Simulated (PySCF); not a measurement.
**InHCl2O (SMILES [OH][In]([Cl])[Cl]) at 3 levels**

We compute a comparison of 3 runs (PBE0/def2-SVP, PBE0/def2-TZVP, MP2/def2-TZVP) of InHCl2O. The job is set up through a Python script.

Program for the calculation: PySCF 2.14.0.

### Step 1. The structure to begin with

The species is InHCl2O (5 atoms), meant as a singlet with charge 0. SMILES: `[OH][In]([Cl])[Cl]`. The coordinates come from a PBE0-D4/def2-TZVP relaxation.

Bond lengths: O1–In2 1.961 Å, In2–Cl3 2.307 Å, In2–Cl4 2.290 Å, O1–H5 0.962 Å. Angles: O1–In2–Cl3 119.6°, O1–In2–Cl4 119.8°, Cl3–In2–Cl4 120.6°, In2–O1–H5 111.7°.

### Step 2. Energy and gradient at PBE0/def2-SVP (core potential) (run 1)

Contents of run.py:

```python
import pyscf.grad
from pyscf import gto, dft

mol = gto.M(
    atom='''
O   -0.347800   1.510200  -0.137200
In  -0.087900  -0.432900  -0.100800
Cl   1.722600  -1.320600   1.019900
Cl  -1.580600  -1.801600  -1.170600
H    0.343600   1.971200   0.347200
''',
    spin=0,
    max_memory=1860,
    verbose=4,
    ecp={'In': 'def2-svp'},
    basis='def2-svp',
)

mf = dft.RKS(mol, xc='pbe0')
mf.conv_tol = 1e-10
mf.grids.level = 5
mf.kernel()
if not mf.converged:
    mf = mf.newton().run(mf.mo_coeff, mf.mo_occ)

e_final = mf.e_tot
print('Final energy', e_final)
grad = mf.Gradients().kernel()
mf.analyze()
```

Run with:

```
OMP_NUM_THREADS=1 python run.py
```

The program printed:

```text
PySCF version 2.14.0

[... 74 lines left out ...]
converged SCF energy = -1185.73383961843
[... 25 lines left out ...]
MO #4   energy= -9.53242403852274  occ= 2
[... 10 lines left out ...]
MO #15  energy= -3.16354442420795  occ= 2
[... 10 lines left out ...]
MO #26  energy= -0.386131829416114 occ= 2
[... 10 lines left out ...]
MO #37  energy= 0.115230219539126  occ= 0
[... 10 lines left out ...]
MO #48  energy= 0.633688987903806  occ= 0
[... 10 lines left out ...]
MO #59  energy= 0.890601292687108  occ= 0
[... 10 lines left out ...]
MO #70  energy= 1.45478106398048   occ= 0
[... 10 lines left out ...]
MO #81  energy= 61.1147207858214   occ= 0
[... 89 lines left out ...]
Dipole moment(X, Y, Z, Debye):  0.82642,  1.10635,  0.62014
```

It took 32 s on 1 thread of Intel Xeon at 2.70GHz, shared host; peak memory 0.79 GiB.

### Step 3. Energy and forces at PBE0/def2-TZVP (core potential) (run 2)

Contents of input.py:

```python
# [OH][In]([Cl])[Cl]
import pyscf.grad
from pyscf import gto, dft

mol = gto.M(
    atom='''
O     -0.657247     2.853864    -0.259270
In    -0.166107    -0.818062    -0.190484
Cl     3.255242    -2.495572     1.927332
Cl    -2.986901    -3.404531    -2.212113
H      0.649310     3.725028     0.656113
''',
    max_memory=1860,
    basis='def2-tzvp',
    verbose=4,
    ecp={'In': 'def2-svp'},
    charge=0,
    spin=0,
    unit='bohr',
)

myscf = dft.RKS(mol)
myscf.xc = 'pbe0'
myscf.conv_tol = 1e-10
myscf.grids.level = 5
myscf.kernel()
if not myscf.converged:
    myscf = myscf.newton().run(myscf.mo_coeff, myscf.mo_occ)

etot = myscf.e_tot
print(f'total energy: {etot:.8f} hartree')
grad = myscf.Gradients().kernel()
dip = myscf.dip_moment()
pop, q = myscf.mulliken_pop()
```

Run with:

```
OMP_NUM_THREADS=1 python input.py
```

The program printed:

```text
PySCF version 2.14.0

[... 76 lines left out ...]
converged SCF energy = -1186.16076707943
total energy: -1186.16076708 hartree
[... 12 lines left out ...]
Dipole moment(X, Y, Z, Debye):  0.77105,  1.03319,  0.57882
[... 167 lines left out ...]
charge of    4H =      0.32366
```

It took 89 s on 1 thread of Intel Xeon at 2.70GHz, shared host; peak memory 2 GiB.

### Step 4. Energy and gradient at MP2/def2-TZVP (core potential) (run 3)

Contents of job.py:

```python
# [OH][In]([Cl])[Cl]
from pyscf import gto, scf, mp

mol = gto.Mole()
mol.atom = '''
O     -0.657247     2.853864    -0.259270
In    -0.166107    -0.818062    -0.190484
Cl     3.255242    -2.495572     1.927332
Cl    -2.986901    -3.404531    -2.212113
H      0.649310     3.725028     0.656113
'''
mol.verbose = 4
mol.unit = 'bohr'
mol.spin = 0
mol.basis = 'def2-tzvp'
mol.ecp = {'In': 'def2-svp'}
mol.max_memory = 1860
mol.charge = 0
mol.build()

myscf = scf.RHF(mol)
myscf.conv_tol = 1e-10
myscf.kernel()
if not myscf.converged:
    myscf = myscf.newton().run(myscf.mo_coeff, myscf.mo_occ)

pt = mp.MP2(myscf, frozen=15).run()
energy = pt.e_tot
print('E = %.10f Eh' % energy)
grad = pt.nuc_grad_method().kernel()
myscf.analyze()
```

Run with:

```
OMP_NUM_THREADS=1 python job.py
```

The program printed:

```text
PySCF version 2.14.0

[... 90 lines left out ...]
MO #1   energy= -104.831983233785  occ= 2
[... 19 lines left out ...]
MO #21  energy= -1.08510482763601  occ= 2
[... 19 lines left out ...]
MO #41  energy= 0.247313632896498  occ= 0
[... 19 lines left out ...]
MO #61  energy= 0.682283001676352  occ= 0
[... 19 lines left out ...]
MO #81  energy= 1.23195510163942   occ= 0
[... 19 lines left out ...]
MO #101 energy= 2.34271005066593   occ= 0
[... 19 lines left out ...]
MO #121 energy= 2.60323101818325   occ= 0
[... 19 lines left out ...]
MO #141 energy= 5.89447701093648   occ= 0
[... 19 lines left out ...]
MO #161 energy= 125.698834749438   occ= 0
[... 169 lines left out ...]
Dipole moment(X, Y, Z, Debye):  0.89022,  0.93058,  0.65046
```

Run time: 2.3 min. Hardware: 1 thread of Intel Xeon at 2.70GHz, shared host; peak memory 2 GiB.

### Step 5. Overview of the runs

| run | level | integration grid | frozen core orbitals | energy (Eh) | dipole moment (D) of the reference | HOMO energy (eV) | LUMO energy (eV) | wall time |
| --- | --- | --- | --- | --- | --- | --- | --- | --- |
| 1 | PBE0/def2-SVP (core potential) | 5 | – | -1185.733840 | 1.51 | -9.00 | -2.39 | 32 s |
| 2 | PBE0/def2-TZVP (core potential) | 5 | – | -1186.160767 | 1.41 | -9.24 | -2.56 | 89 s |
| 3 | MP2/def2-TZVP (core potential) | – | 15 | -1184.725548 | 1.44 | -12.62 | 0.83 | 2.3 min |

### Step 6. Results

| quantity | value |
| --- | --- |
| run 3: total energy | -1184.72555 Eh |
| run 3: dipole moment (Hartree–Fock density) | 1.44 D |
| run 3: HOMO energy (Hartree–Fock orbitals) | -12.62 eV |
| run 3: LUMO energy (Hartree–Fock orbitals) | 0.83 eV |
| run 3: HOMO–LUMO gap (Hartree–Fock orbitals) | 13.45 eV |
| run 3: correlation energy (15 core orbitals frozen) | -882.3 mEh |
| run 3: largest force on an atom | 0.366 eV/Å |

All runs together took 4.4 min, the longest 2.3 min.
